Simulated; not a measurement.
**ZnNH3O (SMILES [NH2][Zn][OH]): B3LYP/6-31G(d) (spherical functions)**

What is the vertical singlet–triplet gap of ZnNH3O at B3LYP/6-31G* (spherical functions)? 

The results are computed with an electronic-structure code.

33 further runs of the same task are left out: 33 set aside as unsound or not needed. Runs told in other sessions of the task aren't counted.

## Step 1: The system as given

ZnNH3O: 6 atoms, total charge 0, spin state singlet. SMILES: `[NH2][Zn][OH]`. The coordinates come from a PBE0-D4/def2-TZVP relaxation.

Bond lengths: N1–Zn2 1.810 Å, Zn2–O3 1.771 Å, N1–H4 1.011 Å, N1–H5 1.011 Å, O3–H6 0.958 Å. Angles: N1–Zn2–O3 172.0°, Zn2–N1–H4 116.1°, Zn2–N1–H5 116.1°, Zn2–O3–H6 115.2°, H4–N1–H5 107.7°.

## Step 2: A single-point energy at B3LYP/6-31G(d) (spherical functions)

The input, in.yaml:

```yaml
crystal:
  periodic: [false, false, false]
  atoms:
    - {symbol: N, position_ang: [-1.026300, 0.100300, -1.006000]}
    - {symbol: Zn, position_ang: [0.320200, -0.226600, 0.158100]}
    - {symbol: O, position_ang: [1.674700, -0.755000, 1.169800]}
    - {symbol: H, position_ang: [-0.917100, 0.915100, -1.594000]}
    - {symbol: H, position_ang: [-1.957200, 0.126500, -0.612900]}
    - {symbol: H, position_ang: [1.905600, -0.160300, 1.884900]}
basis:
  gaussian:
    orbitals: 6-31G_st_-spherical.json
hamiltonian:
  xc: {name: B3LYP}
accuracy: high
output: {orbitals: {seedname: orbitals}}
```

The basis set 6-31G* is read from a file made from the Basis Set Exchange's data (not shown).

Launch:

```console
dft run in.yaml --threads 1 --pin off --max-ram 2610MiB --events-out events.jsonl --progress --plain --runs-dir runs
```

Output:

```text
Warning: RAYON_NUM_THREADS=1 ignored (pool sized by the plan → 1); use --threads N
Functional definition: B3LYP
  name "B3LYP"
  parameter a0 = 0.2
  parameter ax = 0.72
  parameter ac = 0.81
  exchange = (1 - a0 - ax)*slater_x + ax*b88_x + a0*exact_x
  correlation = (1 - ac)*vwn_rpa_c + ac*lyp_c
1393 factors; integrals over basis functions are off by at most 6.5e-9 eV
mean field evaluation 1: about -51984.8670 eV, gradient 8.7e1 eV
mean field evaluation 2: about -51935.0865 eV, gradient 1.7e2 eV
mean field evaluation 4: about -51997.7918 eV, gradient 1.6e1 eV
mean field evaluation 8: about -51998.4524 eV, gradient 1.1e0 eV
mean field evaluation 16: about -51998.4549 eV, gradient 3.5e-5 eV
mean field -51998.45492083 eV, -1910.9079725219 hartree, gradient 3.7e-8 eV, S^2 0.000000; 0 other end points of the search recorded, 0 dependent functions left out
reference -51998.45495746 eV, -1910.9079738681 hartree; 24, 24 occupied and 44, 44 virtual orbitals, 1393 factors
Total energy: -51998.45495746 eV, -1910.9079738681 hartree
```

It took 2.2 s on 1 thread of AMD EPYC 9R45 (Zen 5), shared host; peak memory 0.22 GiB.

## Step 3: The triplet at the same level

The input, run.yaml:

```yaml
basis:
  gaussian:
    orbitals: 6-31G_st_-spherical.json
crystal:
  periodic: [false, false, false]
  atoms:
    - {symbol: "N", position_ang: [-1.026300, 0.100300, -1.006000]}
    - {symbol: Zn, position_ang: [0.320200, -0.226600, 0.158100]}
    - {symbol: O, position_ang: [1.674700, -0.755000, 1.169800]}
    - {symbol: H, position_ang: [-0.917100, 0.915100, -1.594000]}
    - {symbol: H, position_ang: [-1.957200, 0.126500, -0.612900]}
    - {symbol: H, position_ang: [1.905600, -0.160300, 1.884900]}
accuracy: high
output:
  orbitals: {seedname: orbitals}
magnetization:
  spin_polarized: true
  initial_magnetization: 2
hamiltonian:
  xc: {name: B3LYP}
```

The basis set 6-31G* is read from a file made from the Basis Set Exchange's data (not shown).

Launch:

```console
dft run run.yaml --threads 1 --pin off --max-ram 2610MiB --events-out events.jsonl --progress --plain --runs-dir runs
```

Output:

```text
Warning: RAYON_NUM_THREADS=1 ignored (pool sized by the plan → 1); use --threads N
[... 7 set-up lines as earlier in the session ...]
1393 factors; integrals over basis functions are off by at most 6.5e-9 eV
mean field evaluation 1: about -51973.3430 eV, gradient 7.7e1 eV
mean field evaluation 2: about -51894.5356 eV, gradient 1.6e2 eV
mean field evaluation 4: about -51984.0623 eV, gradient 4.3e1 eV
mean field evaluation 8: about -51993.7282 eV, gradient 8.8e-1 eV
mean field evaluation 16: about -51993.9578 eV, gradient 2.5e-2 eV
mean field evaluation 32: about -51993.9579 eV, gradient 1.5e-5 eV
mean field -51993.95786195 eV, -1910.7427086564 hartree, gradient 8.2e-8 eV, S^2 2.005202; 5 other end points of the search recorded, 0 dependent functions left out
reference -51993.95789817 eV, -1910.7427099874 hartree; 25, 23 occupied and 43, 45 virtual orbitals, 1393 factors
Total energy: -51993.95789817 eV, -1910.7427099874 hartree
```

Run time: 7.8 s. Hardware: 1 thread of AMD EPYC 9R45 (Zen 5), shared host; peak memory 0.34 GiB.

## Step 4: Summary of results

Level: B3LYP/6-31G* (spherical functions).

| quantity | value |
| --- | --- |
| singlet: total energy | -1910.90797 Eh |
| singlet: HOMO energy | -6.43 eV |
| singlet: LUMO energy | -0.68 eV |
| singlet: HOMO–LUMO gap | 5.75 eV |
| triplet: total energy | -1910.74271 Eh |
| triplet: HOMO energy (highest over α and β) | -2.62 eV |
| triplet: ⟨S²⟩ | 2.005 |
| vertical energy of the triplet above the singlet | 4.497 eV |

**Reading.** At this shape the triplet lies 4.50 eV (104 kcal/mol) above the singlet.
